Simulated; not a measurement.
# Zn3Cu4Au13: random occupations of a lattice, part 2 of 4

This session takes Zn3Cu4Au13 and sets out to place the elements on a lattice in several ways and compare the relaxed cells.

DFT PBEsol, scalar-relativistic, plane waves, PAW.

### Step 3. More of the same log: elements placed on the bcc lattice at random

The log, continued:

```text
  atom  10  Au    -0.00299474     0.00111571     0.00330459
  atom  11  Au    -0.00045571     0.00258121    -0.00982646
  atom  12  Au    -0.00770895     0.00189975    -0.00109818
  atom  13  Au     0.00094129    -0.00031166    -0.00676745
  atom  14  Au    -0.00250823    -0.00162841    -0.00206825
  atom  15  Au    -0.00008598    -0.00497183     0.01055963
  atom  16  Au    -0.00566792    -0.00391924    -0.01023441
  atom  17  Au    -0.00205189    -0.00513092    -0.00671235
  atom  18  Au    -0.00452836    -0.00603072     0.00405639
  atom  19  Au    -0.00147891     0.00988499    -0.00402672
  atom  20  Au     0.00724970    -0.00409924     0.00528737
  max |Σ_I F_I| component: 1.56e-5 eV/Å
--- Stress (GPa, compression-positive) ---
        0.005566       0.068961      -0.041068
        0.068961       0.023355       0.109053
       -0.041068       0.109053      -0.132643
  P = ⅓ Tr σ = -0.0346 GPa (-0.346 kbar)
--- Band table (eV) ---
  k-point 0: bands = ["-93.2147", "-93.2100", "-93.1034", "-93.0717", "-87.0507", "-87.0392", "-87.0348", "-86.9886", "-86.9885", "-86.9810", "-86.9611", "-86.9569", "-86.9343", "-86.9041", "-86.8954", "-86.8621", "-86.8585", "-50.7797", "-50.7699", "-50.7580", "-50.7431", "-50.7340", "-50.7211", "-50.6639", "-50.6514", "-50.6277", "-50.6188", "-50.6101", "-50.5978", "-38.5026", "-38.4875", "-38.4848", "-38.4789", "-38.4714", "-38.4665", "-38.4440", "-38.4322", "-38.4238", "-38.4183", "-38.4102", "-38.4072", "-38.3995", "-38.3947", "-38.3893", "-38.3823", "-38.3767", "-38.3689", "-38.3667", "-38.3606", "-38.3526", "-38.3458", "-38.3337", "-38.3288", "-38.3253", "-38.3191", "-38.3132", "-38.3017", "-38.2948", "-38.2795", "-38.2722", "-38.2692", "-38.2613", "-38.2533", "-38.2512", "-38.2449", "-38.2209", "-38.2114", "-38.2010", "9.1808", "10.9566", "11.0617", "11.1071", "11.1595", "11.1884", "11.2113", "11.2297", "11.2768", "11.3046", "11.3362", "11.3689", "11.3969", "11.4360", "11.4829", "11.5199", "11.5402", "11.6292", "11.7174", "11.8218", "11.9252", "11.9969", "12.0771", "12.1832", "12.3109", "12.4797", "12.5106", "12.5744", "12.6527", "12.6899", "12.7936", "12.8520", "12.8965", "12.9506", "13.0598", "13.0843", "13.1924", "13.2395", "13.2938", "13.3622", "13.4382", "13.5032", "13.5517", "13.6026", "13.7047", "13.7611", "13.7913", "13.8330", "13.9195", "14.0069", "14.0691", "14.1145", "14.1834", "14.2157", "14.2909", "14.3120", "14.4285", "14.5013", "14.5199", "14.5963", "14.6072", "14.6803", "14.7572", "14.8081", "14.8335", "14.8802", "14.9264", "14.9594", "15.0252", "15.1229", "15.1658", "15.2579", "15.3457", "15.3926", "15.4708", "15.5298", "15.6088", "15.6514", "15.7520", "15.7809", "15.8478", "15.9252", "16.0013", "16.0748", "16.1233", "16.1902", "16.2309", "16.2776", "16.3440", "16.4197", "16.4757", "16.5250", "16.5683", "16.5969", "16.6535", "16.7087", "16.7387", "16.7824", "16.8280", "16.8851", "16.8962", "16.9353", "16.9663", "16.9970", "17.0328", "17.0948", "17.3483", "17.4216", "17.5836", "17.6642", "18.1820", "19.0338", "19.7805", "19.8840", "20.0317", "20.1676", "21.3226", "21.8383", "22.0933", "22.4127", "22.7191", "22.9443", "23.1470", "23.1970", "23.3784", "23.5214", "23.7613", "23.8607", "24.1962", "24.3021", "24.4857", "24.7249", "25.0642", "25.2565", "25.5714", "25.6823", "26.3965", "27.5562", "27.8269", "28.0903", "28.1692", "28.4891", "28.7575", "28.9651", "29.4958", "29.7585", "29.8921", "30.0951"]
  k-point 1: bands = ["-93.2146", "-93.2100", "-93.1034", "-93.0717", "-87.0507", "-87.0392", "-87.0348", "-86.9886", "-86.9885", "-86.9810", "-86.9611", "-86.9569", "-86.9343", "-86.9041", "-86.8954", "-86.8621", "-86.8585", "-50.7797", "-50.7699", "-50.7580", "-50.7431", "-50.7340", "-50.7211", "-50.6639", "-50.6514", "-50.6277", "-50.6188", "-50.6101", "-50.5978", "-38.5025", "-38.4865", "-38.4834", "-38.4793", "-38.4706", "-38.4671", "-38.4523", "-38.4296", "-38.4223", "-38.4171", "-38.4108", "-38.4047", "-38.3986", "-38.3940", "-38.3924", "-38.3835", "-38.3745", "-38.3716", "-38.3646", "-38.3595", "-38.3494", "-38.3482", "-38.3325", "-38.3304", "-38.3267", "-38.3176", "-38.3137", "-38.3026", "-38.2954", "-38.2798", "-38.2714", "-38.2668", "-38.2632", "-38.2542", "-38.2521", "-38.2439", "-38.2210", "-38.2112", "-38.2009", "9.3918", "10.6947", "10.8146", "11.0379", "11.0757", "11.1027", "11.1658", "11.2156", "11.2508", "11.2786", "11.3303", "11.3972", "11.4104", "11.4438", "11.4723", "11.4958", "11.5239", "11.5436", "11.6977", "11.8078", "12.0307", "12.0735", "12.2655", "12.3219", "12.4682", "12.5116", "12.5344", "12.6776", "12.6875", "12.8176", "12.8625", "12.8984", "12.9211", "13.0063", "13.0525", "13.1291", "13.1818", "13.2446", "13.2837", "13.3575", "13.4097", "13.4839", "13.5183", "13.6098", "13.6323", "13.6880", "13.7518", "13.8011", "13.8649", "13.9469", "13.9746", "14.0034", "14.1315", "14.2136", "14.2273", "14.3202", "14.4148", "14.4477", "14.5461", "14.5893", "14.6708", "14.6971", "14.7667", "14.8717", "14.8926", "14.9464", "14.9937", "15.0101", "15.0951", "15.1414", "15.1804", "15.3019", "15.3247", "15.4390", "15.4730", "15.4855", "15.6022", "15.6578", "15.7458", "15.7735", "15.8300", "15.9084", "15.9866", "16.0679", "16.1153", "16.1221", "16.2036", "16.2739", "16.3770", "16.3940", "16.4907", "16.5138", "16.5743", "16.6248", "16.6832", "16.7010", "16.7433", "16.7770", "16.8169", "16.8561", "16.8684", "16.9146", "16.9534", "17.0159", "17.0514", "17.1622", "17.3581", "17.4609", "18.1930", "18.3400", "18.5003", "18.7970", "19.0931", "19.2376", "20.0684", "20.1733", "20.5208", "20.9822", "21.3700", "21.5475", "22.3157", "22.6454", "22.9649", "23.3255", "23.7036", "23.8214", "24.4344", "24.6665", "25.1573", "25.2193", "25.4899", "25.5347", "25.5953", "25.7924", "26.0706", "26.3141", "26.6906", "27.0433", "27.6340", "27.8198", "27.9807", "28.3067", "28.4771", "28.6095", "28.7422", "28.8568", "29.0539", "29.3953"]
  k-point 2: bands = ["-93.2147", "-93.2100", "-93.1034", "-93.0717", "-87.0507", "-87.0392", "-87.0348", "-86.9886", "-86.9885", "-86.9810", "-86.9611", "-86.9569", "-86.9343", "-86.9041", "-86.8954", "-86.8621", "-86.8585", "-50.7797", "-50.7699", "-50.7580", "-50.7431", "-50.7340", "-50.7211", "-50.6639", "-50.6514", "-50.6277", "-50.6188", "-50.6101", "-50.5978", "-38.5020", "-38.4874", "-38.4836", "-38.4801", "-38.4707", "-38.4670", "-38.4456", "-38.4329", "-38.4249", "-38.4201", "-38.4073", "-38.4052", "-38.4000", "-38.3951", "-38.3904", "-38.3836", "-38.3731", "-38.3708", "-38.3648", "-38.3601", "-38.3520", "-38.3462", "-38.3334", "-38.3295", "-38.3246", "-38.3217", "-38.3124", "-38.3032", "-38.2912", "-38.2815", "-38.2710", "-38.2683", "-38.2618", "-38.2555", "-38.2515", "-38.2450", "-38.2199", "-38.2120", "-38.2007", "9.3907", "10.6672", "10.8661", "11.0548", "11.0730", "11.0958", "11.1500", "11.1765", "11.2347", "11.2969", "11.3263", "11.3723", "11.4084", "11.4762", "11.4906", "11.5186", "11.5702", "11.6152", "11.6540", "11.7929", "11.9759", "12.0866", "12.1814", "12.3705", "12.4182", "12.5038", "12.5735", "12.6434", "12.7060", "12.8128", "12.8736", "12.8875", "12.9325", "13.0280", "13.0438", "13.1322", "13.1532", "13.1929", "13.2291", "13.3700", "13.3967", "13.4460", "13.5400", "13.6020", "13.6531", "13.7097", "13.7702", "13.8280", "13.8758", "13.9085", "13.9986", "14.0549", "14.1574", "14.1822", "14.2454", "14.3434", "14.4098", "14.5109", "14.5354", "14.5921", "14.6446", "14.7323", "14.7627", "14.8588", "14.8779", "14.9482", "15.0038", "15.0647", "15.0895", "15.1162", "15.2382", "15.3246", "15.3486", "15.3723", "15.4372", "15.5366", "15.6121", "15.6501", "15.7298", "15.7851", "15.8634", "15.9307", "15.9582", "15.9992", "16.0919", "16.1576", "16.2066", "16.2609", "16.3479", "16.4145", "16.4737", "16.5017", "16.5907", "16.6127", "16.6476", "16.6863", "16.7493", "16.7950", "16.8065", "16.8242", "16.8779", "16.9062", "16.9728", "16.9969", "17.0576", "17.1228", "17.3189", "17.5288", "18.1378", "18.1820", "18.6025", "18.8113", "19.1498", "19.2948", "20.1198", "20.1909", "20.4826", "20.9716", "21.4875", "21.7078", "22.1740", "22.5955", "22.9898", "23.3579", "23.5931", "23.7920", "24.4901", "24.6182", "24.8737", "25.1982", "25.4216", "25.4940", "25.6568", "25.8400", "26.1214", "26.2532", "26.5441", "27.0801", "27.7682", "27.8690", "28.0290", "28.2427", "28.5330", "28.7448", "28.8072", "28.9952", "29.1970", "29.3570"]
  k-point 3: bands = ["-93.2147", "-93.2100", "-93.1034", "-93.0717", "-87.0507", "-87.0392", "-87.0348", "-86.9886", "-86.9885", "-86.9810", "-86.9611", "-86.9569", "-86.9343", "-86.9041", "-86.8954", "-86.8621", "-86.8585", "-50.7797", "-50.7699", "-50.7580", "-50.7431", "-50.7340", "-50.7211", "-50.6639", "-50.6514", "-50.6277", "-50.6188", "-50.6101", "-50.5978", "-38.5022", "-38.4878", "-38.4838", "-38.4785", "-38.4716", "-38.4644", "-38.4534", "-38.4289", "-38.4233", "-38.4160", "-38.4115", "-38.4062", "-38.3983", "-38.3970", "-38.3881", "-38.3846", "-38.3720", "-38.3701", "-38.3651", "-38.3615", "-38.3515", "-38.3474", "-38.3333", "-38.3296", "-38.3234", "-38.3202", "-38.3139", "-38.3030", "-38.2925", "-38.2817", "-38.2706", "-38.2679", "-38.2617", "-38.2564", "-38.2514", "-38.2449", "-38.2197", "-38.2117", "-38.2007", "9.6450", "10.2902", "10.7464", "10.9834", "11.1237", "11.1461", "11.1710", "11.2273", "11.2374", "11.2881", "11.3288", "11.3698", "11.4109", "11.4301", "11.4552", "11.5095", "11.5325", "11.5558", "11.6432", "11.8948", "12.0533", "12.1218", "12.1571", "12.2451", "12.3929", "12.4308", "12.4916", "12.5944", "12.6561", "12.7286", "12.8145", "12.8848", "12.9426", "13.0235", "13.1237", "13.1474", "13.2189", "13.3449", "13.3921", "13.4226", "13.4961", "13.5680", "13.6491", "13.6715", "13.7084", "13.7817", "13.8588", "13.8945", "13.9871", "14.0076", "14.0802", "14.1195", "14.1668", "14.2137", "14.2883", "14.3242", "14.3772", "14.4088", "14.5110", "14.5357", "14.5828", "14.6550", "14.7129", "14.7663", "14.8135", "14.8972", "14.9608", "15.0270", "15.0560", "15.0837", "15.1204", "15.2248", "15.2891", "15.3690", "15.4021", "15.4502", "15.4945", "15.5942", "15.7122", "15.8306", "15.8954", "15.9445", "16.0199", "16.0536", "16.1389", "16.1940", "16.2344", "16.3304", "16.3817", "16.4082", "16.4719", "16.5314", "16.5522", "16.6356", "16.6697", "16.7130", "16.7757", "16.8058", "16.8491", "16.8948", "16.9207", "16.9561", "16.9798", "17.0490", "17.0790", "17.1754", "17.2788", "17.9871", "18.0676", "18.1576", "18.2969", "18.6121", "19.0313", "19.2728", "19.4170", "20.1419", "20.5946", "21.0472", "21.3088", "21.4173", "21.6785", "22.8230", "23.4298", "23.6713", "23.9187", "24.2048", "24.6100", "24.7752", "25.1323", "25.3216", "25.4288", "25.5140", "25.8567", "25.9444", "26.2092", "26.5516", "26.7485", "26.9068", "27.0060", "27.1677", "27.2694", "27.9773", "28.4012", "28.6845", "28.9416", "29.2689", "29.5439", "29.7262"]
--- Relaxed structure (13 steps of the walk, 12 accepted, 1 SCFs on fresh bases) ---
  F+E_penalty+E_count = -205291.57553645 eV   max|allowed force component| = 1.325e-2 eV/Å   (the final SCF, on the basis selected at the relaxed cell)
  cell:  # Å, volume = 311.2070 Å³
    - [-5.232611996593587, 5.211741580047047, -1.374071322210416]
    - [-4.99220555729046, -1.5037898041397724, 4.1013668163496]
    - [1.5308411462967533, 5.001476945706123, 4.131508621311801]
  atoms:
    - { symbol: Cu, position: [0.5646567543803117, 0.5019820793572998, 0.9996738060579863] }
    - { symbol: Cu, position: [0.5620992522714438, 0.09063611373248766, 0.08966477419503252] }
    - { symbol: Cu, position: [0.13779762615740257, 0.6183830989164474, 0.10385863882754104] }
    - { symbol: Cu, position: [0.7546986472858428, 0.20778994209312018, 0.7204568765517121] }
    - { symbol: Zn, position: [0.1535398214055267, 0.18916650907477056, 0.18784879436777058] }
    - { symbol: Zn, position: [0.7341233521155185, 0.29737778600875187, 0.2811172341695614] }
    - { symbol: Zn, position: [0.3523071078954592, 0.8020072755197212, 0.31413066378918003] }
    - { symbol: Au, position: [-0.05534271674400684, -0.0008970862564914306, 0.9970114505354039] }
    - { symbol: Au, position: [0.7293688404642036, 0.7157955027993166, 0.2080054623980051] }
    - { symbol: Au, position: [0.34802426211105264, 0.39773491444211084, 0.3443084721149109] }
    - { symbol: Au, position: [0.5577802964740239, 0.0340949368169525, 0.5070241658951484] }
    - { symbol: Au, position: [-0.05765844848228441, 0.4734397543246157, 0.47133665678206255] }
    - { symbol: Au, position: [0.16453426035527666, 0.10686827575813718, 0.6058139897443101] }
    - { symbol: Au, position: [0.9618023848474407, 0.9200137966829761, 0.4017979802495713] }
    - { symbol: Au, position: [0.5475432787765662, 0.5759823951577816, 0.5913291649074734] }
    - { symbol: Au, position: [0.1514212684674609, 0.6825830580457716, 0.6879444588422443] }
    - { symbol: Au, position: [0.3614446952245616, 0.3085151438071715, 0.8464382509612884] }
    - { symbol: Au, position: [0.7438019832872647, 0.7996965251865228, 0.788114360578797] }
    - { symbol: Au, position: [0.9479564691197888, 0.4084267527093144, 0.9164062126860248] }
    - { symbol: Au, position: [0.35115388438714634, 0.877608382723221, 0.9290525667459741] }
```

It took 2.1 min on 4 threads of Intel Xeon 6975P-C (Granite Rapids), shared host; peak memory 1.7 GiB.

Step by step:

```csv
step,energy from step 1 (eV/cell),largest force component (eV/Å),pressure (GPa),volume (Å³)
1,0.0000,1.2661,-4.65,327.60
2,-0.7870,0.8874,5.18,305.18
3,-1.0994,0.2117,-1.98,317.88
4,-1.4254,0.2290,1.22,311.06
5,-1.7215,0.4820,3.27,308.18
6,-2.1056,0.2314,0.09,312.81
7,-2.2290,0.4422,-0.65,314.44
8,-2.5627,0.3024,-0.56,313.16
9x,-2.5050,0.3574,2.20,308.04
10,-2.6835,0.0893,-0.10,311.58
11,-2.7072,0.1163,-0.37,311.83
12,-2.7222,0.0343,0.13,310.89
13,-2.7241,0.0139,-0.08,311.21
14,-2.7253,0.0132,-0.03,311.21
```

Step 1 is the start. Step 14 repeats the geometry before on a plane-wave basis chosen anew for that cell, so the energy can jump there without any move; the table keeps such jumps. 1 step was tried and not accepted (9; marked x where the table lists them).

| input's cell | before | after | change |
| --- | --- | --- | --- |
| a (Å) | 6.974 | 7.512 | +7.7 % |
| b (Å) | 6.974 | 6.634 | -4.9 % |
| c (Å) | 6.974 | 6.665 | -4.4 % |
| α (°) | 80.92 | 87.69 | +6.78° |
| β (°) | 80.92 | 75.69 | -5.23° |
| γ (°) | 80.92 | 75.30 | -5.62° |
| volume (Å³/atom) | 16.38 | 15.56 | -5.0 % |

The atom that moved most is Au17, by 0.64 Å, apart from the change of the cell.

(Continued in part 3 of 4.)
